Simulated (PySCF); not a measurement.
# Solver options tried on SeN⁻ (triplet), part 4 of 4

PySCF 2.14.0; each run moves one setting of the base script, with the edits that it forces. The steps go on from the part before.

## 8. DIIS space 20

Run 6 changes DIIS space: default → 20.

input.py reads:

```python
from pyscf import gto, dft

mol = gto.M(
    atom='Se 0 0 0; N 0 0 1.87',
    basis='cc-pvdz-dk',
    charge=-1,
    spin=2,
    symmetry=True,
    verbose=4,
)
mf = dft.UKS(mol, xc='pbe')
mf = mf.sfx2c1e()
mf = mf.density_fit(auxbasis='def2-universal-jkfit')
mf.diis_space = 20
mf.kernel()
mf.analyze()
print('orbital energies (hartree):', [e[max(0, n-3):n+3].round(4) for e, n in zip(mf.mo_energy, mol.nelec)])
```

Launch:

```bash
$ OMP_NUM_THREADS=1 python input.py
```

The program printed:

```text
[lines on the frontier levels of each cycle are left out]
[... 37 set-up lines left out, the same as in an earlier log ...]
diis_space = 20
[... 30 set-up lines left out, the same as in an earlier log ...]
init E= -2484.02543890461

cycle= 1 E= -2484.07779153813  delta_E= -0.0524  |g|= 0.259  |ddm|= 1.17
cycle= 2 E= -2483.82213862725  delta_E= 0.256  |g|= 0.667  |ddm|= 0.914
cycle= 3 E= -2484.11984384968  delta_E= -0.298  |g|= 0.111  |ddm|= 0.721
cycle= 4 E= -2484.12635298674  delta_E= -0.00651  |g|= 0.0495  |ddm|= 0.165
cycle= 5 E= -2484.12760412869  delta_E= -0.00125  |g|= 0.0139  |ddm|= 0.0378
cycle= 6 E= -2484.12772095031  delta_E= -0.000117  |g|= 0.00441  |ddm|= 0.0102
cycle= 7 E= -2484.12773223848  delta_E= -1.13e-05  |g|= 0.000653  |ddm|= 0.00383
cycle= 8 E= -2484.12773254015  delta_E= -3.02e-07  |g|= 7.41e-05  |ddm|= 0.000696
cycle= 9 E= -2484.12773254487  delta_E= -4.71e-09  |g|= 3.39e-05  |ddm|= 0.000145
cycle= 10 E= -2484.12773254561  delta_E= -7.46e-10  |g|= 2.94e-06  |ddm|= 3.17e-05
Extra cycle  E= -2484.12773254554  delta_E= 7.19e-11  |g|= 1.1e-05  |ddm|= 1.23e-05
converged SCF energy = -2484.12773254554  <S^2> = 2.00512  2S+1 = 3.0034114
**** SCF Summaries ****
Total Energy =                       -2484.127732545540766
Nuclear Repulsion Energy =              67.349826844363633
One-electron Energy =                -3599.354250828374006
Two-electron Energy =                 1047.876691438469607
Two-electron Coulomb Energy =         1143.181624050562505
DFT Exchange-Correlation Energy =      -95.304932612092955
TODO: total wave-function symmetry for Coov
alpha occupancy for each irrep:     A1  E1x  E1y  E2x  E2y
                                    11    5    5    0    0
beta  occupancy for each irrep:     A1  E1x  E1y  E2x  E2y
                                    11    4    4    0    0
**** MO energy ****
alpha MO #1 (A1 #1), energy= -458.741573609759 occ= 1
alpha MO #2 (A1 #2), energy= -58.7351555114081 occ= 1
alpha MO #3 (A1 #3), energy= -51.6413740742501 occ= 1
alpha MO #4 (E1x #1), energy= -51.6397759076716 occ= 1
alpha MO #5 (E1y #1), energy= -51.6397759076716 occ= 1
alpha MO #6 (A1 #4), energy= -13.7673828277849 occ= 1
alpha MO #7 (A1 #5), energy= -7.53129649207472 occ= 1
alpha MO #8 (A1 #6), energy= -5.31480664073863 occ= 1
alpha MO #9 (E1x #2), energy= -5.30769570441516 occ= 1
alpha MO #10 (E1y #2), energy= -5.30769570441516 occ= 1
alpha MO #11 (A1 #7), energy= -1.64434190556663 occ= 1
alpha MO #12 (E1x #3), energy= -1.64195113040128 occ= 1
alpha MO #13 (E1y #3), energy= -1.64195113040128 occ= 1
alpha MO #14 (E2x #1), energy= -1.63663705286904 occ= 1
alpha MO #15 (E2y #1), energy= -1.63663705286904 occ= 1
alpha MO #16 (A1 #8), energy= -0.465777664994198 occ= 1
alpha MO #17 (A1 #9), energy= -0.287025863094262 occ= 1
alpha MO #18 (A1 #10), energy= -0.0280310401025412 occ= 1
alpha MO #19 (E1x #4), energy= -0.014835001069045 occ= 1
alpha MO #20 (E1y #4), energy= -0.014835001069045 occ= 1
alpha MO #21 (E1x #5), energy= 0.0923233090428353 occ= 1
alpha MO #22 (E1y #5), energy= 0.0923233090428353 occ= 1
alpha MO #23 (A1 #11), energy= 0.233360055950037 occ= 0
alpha MO #24 (A1 #12), energy= 0.566002037888553 occ= 0
alpha MO #25 (A1 #13), energy= 0.63948109728844 occ= 0
alpha MO #26 (E1x #6), energy= 0.657881820137502 occ= 0
alpha MO #27 (E1y #6), energy= 0.657881820137502 occ= 0
alpha MO #28 (E2x #2), energy= 0.753297368294081 occ= 0
alpha MO #29 (E2y #2), energy= 0.753297368294081 occ= 0
alpha MO #30 (E1x #7), energy= 0.758863206142766 occ= 0
alpha MO #31 (E1y #7), energy= 0.758863206142766 occ= 0
alpha MO #32 (A1 #14), energy= 0.88475862568102 occ= 0
alpha MO #33 (E1x #8), energy= 0.979597640101851 occ= 0
alpha MO #34 (E1y #8), energy= 0.979597640101851 occ= 0
alpha MO #35 (A1 #15), energy= 1.07568092526634 occ= 0
alpha MO #36 (A1 #16), energy= 1.39652538313289 occ= 0
alpha MO #37 (E2x #3), energy= 1.93275785424338 occ= 0
alpha MO #38 (E2y #3), energy= 1.93275785424338 occ= 0
alpha MO #39 (E1x #9), energy= 2.03686858598361 occ= 0
alpha MO #40 (E1y #9), energy= 2.03686858598361 occ= 0
alpha MO #41 (A1 #17), energy= 2.39492570820483 occ= 0
beta  MO #1 (A1 #1), energy= -458.740848572658 occ= 1
beta  MO #2 (A1 #2), energy= -58.7346862425433 occ= 1
beta  MO #3 (A1 #3), energy= -51.6411210040441 occ= 1
beta  MO #4 (E1x #1), energy= -51.6387766467948 occ= 1
beta  MO #5 (E1y #1), energy= -51.6387766467948 occ= 1
beta  MO #6 (A1 #4), energy= -13.7407081075817 occ= 1
beta  MO #7 (A1 #5), energy= -7.53019991342011 occ= 1
beta  MO #8 (A1 #6), energy= -5.31441987448056 occ= 1
beta  MO #9 (E1x #2), energy= -5.30606949459471 occ= 1
beta  MO #10 (E1y #2), energy= -5.30606949459471 occ= 1
beta  MO #11 (A1 #7), energy= -1.64359583692013 occ= 1
beta  MO #12 (E1x #3), energy= -1.64072382824743 occ= 1
beta  MO #13 (E1y #3), energy= -1.64072382824743 occ= 1
beta  MO #14 (E2x #1), energy= -1.63416718226864 occ= 1
beta  MO #15 (E2y #1), energy= -1.63416718226864 occ= 1
beta  MO #16 (A1 #8), energy= -0.423389690677643 occ= 1
beta  MO #17 (A1 #9), energy= -0.244449577533127 occ= 1
beta  MO #18 (A1 #10), energy= -0.00334519584073378 occ= 1
beta  MO #19 (E1x #4), energy= 0.0266672441753752 occ= 1
beta  MO #20 (E1y #4), energy= 0.0266672441753752 occ= 1
beta  MO #21 (E1x #5), energy= 0.160209108886399 occ= 0
beta  MO #22 (E1y #5), energy= 0.160209108886399 occ= 0
beta  MO #23 (A1 #11), energy= 0.25479113532482 occ= 0
beta  MO #24 (A1 #12), energy= 0.57658688100415 occ= 0
beta  MO #25 (A1 #13), energy= 0.647105602285957 occ= 0
beta  MO #26 (E1x #6), energy= 0.668888155047799 occ= 0
beta  MO #27 (E1y #6), energy= 0.668888155047799 occ= 0
beta  MO #28 (E2x #2), energy= 0.774062574960141 occ= 0
beta  MO #29 (E2y #2), energy= 0.774062574960141 occ= 0
beta  MO #30 (E1x #7), energy= 0.781145599176361 occ= 0
beta  MO #31 (E1y #7), energy= 0.781145599176361 occ= 0
beta  MO #32 (A1 #14), energy= 0.912931203751862 occ= 0
beta  MO #33 (E1x #8), energy= 1.04361460684635 occ= 0
beta  MO #34 (E1y #8), energy= 1.04361460684635 occ= 0
beta  MO #35 (A1 #15), energy= 1.09341476975329 occ= 0
beta  MO #36 (A1 #16), energy= 1.44698781552348 occ= 0
beta  MO #37 (E2x #3), energy= 2.039440470745 occ= 0
beta  MO #38 (E2y #3), energy= 2.039440470745 occ= 0
beta  MO #39 (E1x #9), energy= 2.09515332372243 occ= 0
beta  MO #40 (E1y #9), energy= 2.09515332372243 occ= 0
beta  MO #41 (A1 #17), energy= 2.44278973141918 occ= 0
 ** Mulliken pop alpha/beta on meta-lowdin orthogonal AOs **
 ** Mulliken pop       alpha | beta **
pop of  0 Se 1s        1.00000 | 1.00000
pop of  0 Se 2s        1.00000 | 1.00000
pop of  0 Se 3s        0.99997 | 0.99997
pop of  0 Se 4s        0.95156 | 0.95047
pop of  0 Se 5s        0.00341 | 0.00327
pop of  0 Se 2px       1.00000 | 1.00000
pop of  0 Se 2py       1.00000 | 1.00000
pop of  0 Se 2pz       1.00000 | 1.00000
pop of  0 Se 3px       0.99998 | 0.99998
pop of  0 Se 3py       0.99998 | 0.99998
pop of  0 Se 3pz       0.99997 | 0.99997
pop of  0 Se 4px       0.99725 | 0.75643
pop of  0 Se 4py       0.99725 | 0.75643
pop of  0 Se 4pz       0.49004 | 0.53798
pop of  0 Se 5px       0.00162 | 0.00092
pop of  0 Se 5py       0.00162 | 0.00092
pop of  0 Se 5pz       0.00291 | 0.00282
pop of  0 Se 3dxy      0.99981 | 0.99984
pop of  0 Se 3dyz      0.99980 | 0.99981
pop of  0 Se 3dz^2     0.99976 | 0.99977
pop of  0 Se 3dxz      0.99980 | 0.99981
pop of  0 Se 3dx2-y2    0.99981 | 0.99984
pop of  0 Se 4dxy      0.00019 | 0.00016
pop of  0 Se 4dyz      0.00507 | 0.00160
pop of  0 Se 4dz^2     0.00189 | 0.00231
pop of  0 Se 4dxz      0.00507 | 0.00160
pop of  0 Se 4dx2-y2    0.00019 | 0.00016
pop of  1 N 1s        0.99995 | 0.99996
pop of  1 N 2s        0.94773 | 0.93654
pop of  1 N 3s        0.00340 | 0.00432
pop of  1 N 2px       0.98862 | 0.23965
pop of  1 N 2py       0.98862 | 0.23965
pop of  1 N 2pz       0.59766 | 0.56020
pop of  1 N 3px       0.00717 | 0.00123
pop of  1 N 3py       0.00717 | 0.00123
pop of  1 N 3pz       0.00064 | 0.00110
pop of  1 N 3dxy      0.00000 | 0.00000
pop of  1 N 3dyz      0.00049 | 0.00039
pop of  1 N 3dz^2     0.00110 | 0.00130
pop of  1 N 3dxz      0.00049 | 0.00039
pop of  1 N 3dx2-y2    0.00000 | 0.00000
In total            22.00000 | 20.00000
 ** Mulliken atomic charges   ( Nelec_alpha | Nelec_beta ) **
charge of  0Se =     -0.47100  (    17.45696     17.01403 )
charge of  1N =     -0.52900  (     4.54304      2.98597 )
Dipole moment(X, Y, Z, Debye): -0.00000, -0.00000, -3.90936
orbital energies (hartree): [array([-0.0148,  0.0923,  0.0923,  0.2334,  0.566 ,  0.6395]), array([-0.0033,  0.0267,  0.0267,  0.1602,  0.1602,  0.2548])]
```

It took 2.2 s on 1 thread of Intel Xeon 6975P-C, shared host.

This run: E(SCF) = -2484.127733 Eh (no change), 10 cycles, ⟨S²⟩ = 2.005.

## 9. Comparison

What follows sums up all 4 parts.

| run | E(SCF) (hartree) | from base (eV) | cycles | gap, α spin (eV) |
| --- | --- | --- | --- | --- |
| base | -2484.127733 | 0 | 10 | 3.84 |
| convergence threshold 1e-07 hartree | -2484.127733 | 0.0000 | 9 | 3.84 |
| DIIS space 2 | -2484.127733 | 0.0000 | 16 | 3.84 |
| DIIS space 4 | -2484.127733 | 0.0000 | 12 | 3.84 |
| initial guess atom | -2484.127733 | 0.0000 | 11 | 3.84 |
| smearing width 0.2 hartree (poor choice) | -2482.948994 | not comparable | 25 | n/a |
| DIIS space 20 | -2484.127733 | 0.0000 | 10 | 3.84 |

Wall time on 1 thread of Intel Xeon 6975P-C, shared host, start-up included: base 2.2 s; convergence threshold 1e-07 hartree 2.1 s; DIIS space 2 3 s; DIIS space 4 2.4 s; initial guess atom 2.4 s; smearing width 0.2 hartree (poor choice) 5.2 s; DIIS space 20 2.2 s.

Distance from each run's final energy (log10 hartree) by cycle:

```
                                     run  cycle 1  cycle 2  cycle 3  cycle 5  cycle 8  cycle 12
                                    base     -1.3     -0.5     -2.1     -3.9     -8.3      done
     convergence threshold 1e-07 hartree     -1.3     -0.5     -2.1     -3.9     -8.1      done
                            DIIS space 2     -1.3     -0.5     -2.1     -2.7     -4.1      -7.5
                            DIIS space 4     -1.3     -0.5     -2.1     -3.9     -7.5     -10.2
                      initial guess atom     -0.3      0.5     -1.6     -2.6     -6.5      done
smearing width 0.2 hartree (poor choice)     -1.7     -2.2     -1.9     -3.3     -5.7      -6.9
                           DIIS space 20     -1.3     -0.5     -2.1     -3.9     -8.3      done
```

The highest filled level of this anion is positive: the basis lacks diffuse functions or the electron is not bound, so these numbers hang on the basis. With convergence threshold 1e-07 hartree or DIIS space 2 or DIIS space 4 or initial guess atom or DIIS space 20 the SCF ends at the base energy. The base needs 10 cycles and the run with DIIS space 2 needs 16. Rows marked «poor choice» come from settings spoiled on purpose.
